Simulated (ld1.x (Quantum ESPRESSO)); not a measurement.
**A TM potential for Es, from input to tests**

Do these settings give a usable potential? It is generated, then checked for transferability, scattering, ghosts and hardness.

The numbers are computed with ld1.x (Quantum ESPRESSO) 7.5 (Wu–Cohen, fully relativistic, spin-unpolarised reference atom).

## 1. The atom and the settings

The settings as typed:

| Quantity | Value |
| --- | --- |
| element | einsteinium (Es, Z = 99) |
| type | norm-conserving Troullier–Martins (Kleinman–Bylander form) |
| frozen core | [Rn] |
| valence charge | 13 |
| reference configuration | 5f10 6d0 7s0 7p0 (charge +3) |
| partial waves | 7s (bound, empty): rc 2.60 bohr; 7p (bound, empty): rc 2.75 bohr; 5f (bound): rc 1.40 bohr; 6d (bound, empty): rc 2.85 bohr |
| local potential | the d channel |
| core correction | not asked for |

The outer shells as boxes (Hund's rule for the drawing; the calculation is spin-unpolarised):

```
[Rn] core
5f [↑↓][↑↓][↑↓][↑ ][↑ ][↑ ][↑ ]
6d [  ][  ][  ][  ][  ]
7s [  ]
7p [  ][  ][  ]
```

The nodes and maxima of the atom's own shells, from an earlier all-electron run, set the scale for the radii.

All-electron outer shells of the reference configuration (Wu–Cohen, scalar-relativistic, ld1.x):

```csv
shell,level (eV),outermost node (bohr),outermost maximum (bohr)
6s,-87.24,0.67,1.15
6p,-52.33,0.77,1.41
5f,-33.89,0.38,0.84
7s,-24.12,1.49,2.73
6d,-23.43,0.92,1.95
7p,-16.89,1.86,3.46
```

## 2. The generation run

The input, Es.in:

```
 &input
   title='Es', zed=99., rel=2, dft='WC', iswitch=3,
   config='[Rn] 5f10 6d0 7s0 7p0', rel_dist='average',
   nld=7, rlderiv=3.10, eminld=-4.0, emaxld=5.0, deld=0.02
 /
 &inputp
   pseudotype=2, tm=.true., lloc=2,
   nlcc=.false.,
   file_pseudopw='Es.UPF', file_wfcaegen='ae.wfc', file_wfcncgen='nc.wfc', file_beta='beta', file_chi='chi'
 /
4
7S  1  0   0.00   0.00  2.60  2.60  0.0
7P  2  1   0.00   0.00  2.75  2.75  0.0
5F  4  3  10.00   0.00  1.40  1.40  0.0
6D  3  2   0.00   0.00  2.85  2.85  0.0
 &test
   configts(1)='5f10 6d0 7s0 7p0'
 /
```

On the command line:

```bash
$ ld1.x < Es.in > Es.out
```

Output in Es.out (without the banner and most projector matrices):

```text
     Program LD1 v.7.5
     --------------------------- All-electron run ----------------------------

     Es
     dirac relativistic calculation

     atomic number is 99.00
     dft =WC   lsd =0 sic =0 latt =0  beta=0.20 tr2=1.0E-14
     Exchange-correlation= WC
                           (   1   4  11   4   0   0   0)
     mesh =1297 r(mesh) =  99.97100 a.u. xmin = -7.00 dx = 0.01250
     1 Ry =  13.60569312 eV, c = 137.03599908

     n l j   nl                  e(Ry)          e(Ha)          e(eV)
     Spin orbit split results
     1 0 0.5 1S 1( 2.00)    -10215.6998     -5107.8499   -138991.6768
     2 0 0.5 2S 1( 2.00)     -1964.6933      -982.3466    -26731.0141
     2 1 0.5 2P 1( 2.00)     -1897.9817      -948.9908    -25823.3562
     2 1 1.5 2P 1( 4.00)     -1489.4788      -744.7394    -20265.3919
     3 0 0.5 3S 1( 2.00)      -508.8055      -254.4027     -6922.6512
     3 1 0.5 3P 1( 2.00)      -478.6592      -239.3296     -6512.4901
     3 1 1.5 3P 1( 4.00)      -382.7154      -191.3577     -5207.1079
     4 0 0.5 4S 1( 2.00)      -136.5569       -68.2785     -1857.9514
     4 1 0.5 4P 1( 2.00)      -122.7227       -61.3613     -1669.7270
     4 1 1.5 4P 1( 4.00)       -96.7935       -48.3968     -1316.9428
     3 2 1.5 3D 1( 4.00)      -336.7603      -168.3802     -4581.8579
     3 2 2.5 3D 1( 6.00)      -318.2187      -159.1093     -4329.5856
     5 0 0.5 5S 1( 2.00)       -32.9200       -16.4600      -447.8996
     5 1 0.5 5P 1( 2.00)       -27.2676       -13.6338      -370.9947
     5 1 1.5 5P 1( 4.00)       -20.5994       -10.2997      -280.2696
     4 2 1.5 4D 1( 4.00)       -75.3514       -37.6757     -1025.2076
     4 2 2.5 4D 1( 6.00)       -70.7320       -35.3660      -962.3582
     6 0 0.5 6S 1( 2.00)        -6.3749        -3.1875       -86.7354
     5 2 1.5 5D 1( 4.00)       -12.4250        -6.2125      -169.0510
     5 2 2.5 5D 1( 6.00)       -11.4360        -5.7180      -155.5942
     4 3 2.5 4F 1( 6.00)       -42.4771       -21.2386      -577.9305
     4 3 3.5 4F 1( 8.00)       -41.2024       -20.6012      -560.5875
     6 1 0.5 6P 1( 2.00)        -4.6775        -2.3387       -63.6403
     6 1 1.5 6P 1( 4.00)        -3.5900        -1.7950       -48.8445
     5 3 2.5 5F 1( 4.29)        -2.5469        -1.2734       -34.6520
     5 3 3.5 5F 1( 5.71)        -2.4066        -1.2033       -32.7434
     6 2 1.5 6D 1( 0.00)        -1.7686        -0.8843       -24.0625
     6 2 2.5 6D 1( 0.00)        -1.6864        -0.8432       -22.9446
     7 0 0.5 7S 1( 0.00)        -1.7699        -0.8849       -24.0805
     7 1 0.5 7P 1( 0.00)        -1.3786        -0.6893       -18.7573
     7 1 1.5 7P 1( 0.00)        -1.1998        -0.5999       -16.3247
     Averaged results
     1 0     1S 1( 2.00)    -10215.6998     -5107.8499   -138991.6768
     2 0     2S 1( 2.00)     -1964.6933      -982.3466    -26731.0141
     2 1     2P 1( 6.00)     -1625.6464      -812.8232    -22118.0467
     3 0     3S 1( 2.00)      -508.8055      -254.4027     -6922.6512
     3 1     3P 1( 6.00)      -414.6966      -207.3483     -5642.2353
     4 0     4S 1( 2.00)      -136.5569       -68.2785     -1857.9514
     4 1     4P 1( 6.00)      -105.4366       -52.7183     -1434.5375
     3 2     3D 1(10.00)      -325.6353      -162.8177     -4430.4945
     5 0     5S 1( 2.00)       -32.9200       -16.4600      -447.8996
     5 1     5P 1( 6.00)       -22.8222       -11.4111      -310.5113
     4 2     4D 1(10.00)       -72.5798       -36.2899      -987.4979
     6 0     6S 1( 2.00)        -6.3749        -3.1875       -86.7354
     5 2     5D 1(10.00)       -11.8316        -5.9158      -160.9769
     4 3     4F 1(14.00)       -41.7487       -20.8744      -568.0202
     6 1     6P 1( 6.00)        -3.9525        -1.9762       -53.7764
     5 3     5F 1(10.00)        -2.4667        -1.2334       -33.5614
     6 2     6D 1( 0.00)        -1.7193        -0.8596       -23.3917
     7 0     7S 1( 0.00)        -1.7699        -0.8849       -24.0805
     7 1     7P 1( 0.00)        -1.2594        -0.6297       -17.1356

     final scf error:  3.6E-15 reached in  36 iterations

     Etot =  -68006.863236 Ry,  -34003.431618 Ha, -925280.511449 eV

     Ekin =   87525.816465 Ry,   43762.908232 Ha, 1190849.399157 eV
     Encl = -179311.584984 Ry,  -89655.792492 Ha,-2439658.398693 eV
     Eh   =   24874.324435 Ry,   12437.162217 Ha,  338432.424899 eV
     Exc  =   -1095.419151 Ry,    -547.709576 Ha,  -14903.936812 eV

     normalization and overlap integrals

     s(1S/1S) =  1.000000  <r> =   0.0122  <r2> =    0.0002  r(max) =   0.0070
     s(2S/2S) =  1.000000  <r> =   0.0502  <r2> =    0.0031  r(max) =   0.0431
     s(2P/2P) =  1.000000  <r> =   0.0402  <r2> =    0.0021  r(max) =   0.0307
     s(2P/2P) =  1.000000  <r> =   0.0515  <r2> =    0.0032  r(max) =   0.0400
     s(3S/3S) =  1.000000  <r> =   0.1313  <r2> =    0.0199  r(max) =   0.1231
     s(3P/3P) =  1.000000  <r> =   0.1228  <r2> =    0.0178  r(max) =   0.1127
     s(3P/3P) =  1.000000  <r> =   0.1430  <r2> =    0.0238  r(max) =   0.1326
     s(4S/4S) =  1.000000  <r> =   0.2835  <r2> =    0.0909  r(max) =   0.2705
     s(4P/4P) =  1.000000  <r> =   0.2808  <r2> =    0.0899  r(max) =   0.2671
     s(4P/4P) =  1.000000  <r> =   0.3193  <r2> =    0.1159  r(max) =   0.3027
     s(3D/3D) =  1.000000  <r> =   0.1227  <r2> =    0.0177  r(max) =   0.1020
     s(3D/3D) =  1.000000  <r> =   0.1285  <r2> =    0.0193  r(max) =   0.1059
     s(5S/5S) =  1.000000  <r> =   0.5777  <r2> =    0.3733  r(max) =   0.5515
     s(5P/5P) =  1.000000  <r> =   0.5959  <r2> =    0.3991  r(max) =   0.5655
     s(5P/5P) =  1.000000  <r> =   0.6770  <r2> =    0.5146  r(max) =   0.6407
     s(4D/4D) =  1.000000  <r> =   0.3133  <r2> =    0.1131  r(max) =   0.2915
     s(4D/4D) =  1.000000  <r> =   0.3244  <r2> =    0.1210  r(max) =   0.2989
     s(6S/6S) =  1.000000  <r> =   1.2640  <r2> =    1.7841  r(max) =   1.1530
     s(5D/5D) =  1.000000  <r> =   0.7414  <r2> =    0.6243  r(max) =   0.6821
     s(5D/5D) =  1.000000  <r> =   0.7691  <r2> =    0.6718  r(max) =   0.6993
     s(4F/4F) =  1.000000  <r> =   0.3076  <r2> =    0.1101  r(max) =   0.2509
     s(4F/4F) =  1.000000  <r> =   0.3129  <r2> =    0.1137  r(max) =   0.2573
     s(6P/6P) =  1.000000  <r> =   1.3988  <r2> =    2.1963  r(max) =   1.2584
     s(6P/6P) =  1.000000  <r> =   1.6411  <r2> =    3.0211  r(max) =   1.4621
     s(5F/5F) =  1.000000  <r> =   1.0785  <r2> =    1.4051  r(max) =   0.8331
     s(5F/5F) =  1.000000  <r> =   1.1103  <r2> =    1.4934  r(max) =   0.8542
     s(6D/6D) =  1.000000  <r> =   2.2674  <r2> =    5.8523  r(max) =   1.9010
     s(6D/6D) =  1.000000  <r> =   2.3666  <r2> =    6.3673  r(max) =   1.9985
     s(7S/7S) =  1.000000  <r> =   2.9652  <r2> =    9.7571  r(max) =   2.7316
     s(7P/7P) =  1.000000  <r> =   3.4186  <r2> =   12.9817  r(max) =   3.1736
     s(7P/7P) =  1.000000  <r> =   3.8538  <r2> =   16.4862  r(max) =   3.5962

     ------------------------ End of All-electron run ------------------------

     --------------------- Generating NC pseudopotential ---------------------

      Generating local pot.: lloc=2, j= 1.50, matching radius rcloc =   2.8500

      Generating local pot.: lloc=2, j= 2.50, matching radius rcloc =   2.8500

     Fully relativistic calculation: |psi|^2

     Wfc 7S LC norm =  0.99992264 SC norm =  0.00007447 missing  0.00000288

     Wfc 7P LC norm =  0.99994063 SC norm =  0.00005891 missing  0.00000046

     Wfc 7P LC norm =  0.99995088 SC norm =  0.00004420 missing  0.00000492

     Wfc 5F LC norm =  0.99948239 SC norm =  0.00051761 missing  0.00000000

     Wfc 5F LC norm =  0.99950748 SC norm =  0.00049239 missing  0.00000013

      Wfc   7S  rcut= 2.598  Using Troullier-Martins method

      Wfc   7P  rcut= 2.732  Using Troullier-Martins method

      Wfc   7P  rcut= 2.732  Using Troullier-Martins method

      Wfc   5F  rcut= 1.391  Using Troullier-Martins method

      Wfc   5F  rcut= 1.391  Using Troullier-Martins method

     ------------------- End of pseudopotential generation -------------------

     [... the all-electron block is printed once more ...]


     Computing logarithmic derivative in   3.11475
     Computing logarithmic derivative in   3.11475
     Computing the partial wave expansion
     R is outside the sphere for l=    0 j= 0.50
     R is outside the sphere for l=    1 j= 0.50
     R is outside the sphere for l=    1 j= 1.50
       no projector for channel:   2
       no projector for channel:   2
     R is outside the sphere for l=    3 j= 2.50
     R is outside the sphere for l=    3 j= 3.50

     ---------------------- Testing the pseudopotential ----------------------

     Es
     dirac relativistic calculation

     atomic number is 99.00   valence charge is 13.00
     dft =WC   lsd =0 sic =0 latt =0  beta=0.20 tr2=1.0E-14
     mesh =1297 r(mesh) =  99.97100 xmin = -7.00 dx = 0.01250

     n l  j  nl             e AE (Ry)       e PS (Ry)    De AE-PS (Ry)
     4 3 2.5 5F   1( 4.29)       -2.54688       -2.54683       -0.00005
     4 3 3.5 5F   1( 5.71)       -2.40659       -2.40662        0.00003
     3 2 1.5 6D   1( 0.00)       -1.76856       -1.71764       -0.05092  !
     3 2 2.5 6D   1( 0.00)       -1.68640       -1.71764        0.03124  !
     1 0 0.5 7S   1( 0.00)       -1.76989       -1.76989        0.00000
     2 1 0.5 7P   1( 0.00)       -1.37864       -1.37863       -0.00001
     2 1 1.5 7P   1( 0.00)       -1.19985       -1.19984       -0.00000

     eps = 4.3E-17  iter =  9

     Etot =  -68006.863236 Ry,  -34003.431618 Ha, -925280.511449 eV
     Etotps =  -102.463057 Ry,     -51.231529 Ha,   -1394.080914 eV

     Ekin =     178.639359 Ry,      89.319679 Ha,    2430.512292 eV
     Encl =    -210.961654 Ry,    -105.480827 Ha,   -2870.279523 eV
     Ehrt =      82.006423 Ry,      41.003211 Ha,    1115.754222 eV
     Ecxc =     -13.932024 Ry,      -6.966012 Ha,    -189.554838 eV
     Epseu=    -138.215161 Ry,     -69.107581 Ha,   -1880.513067 eV

     ---------------------- End of pseudopotential test ----------------------
```

Wall time 6.9 s (1 thread, shared host). This counts the later configuration tests of the new file too.

[end of part 1 of 2]
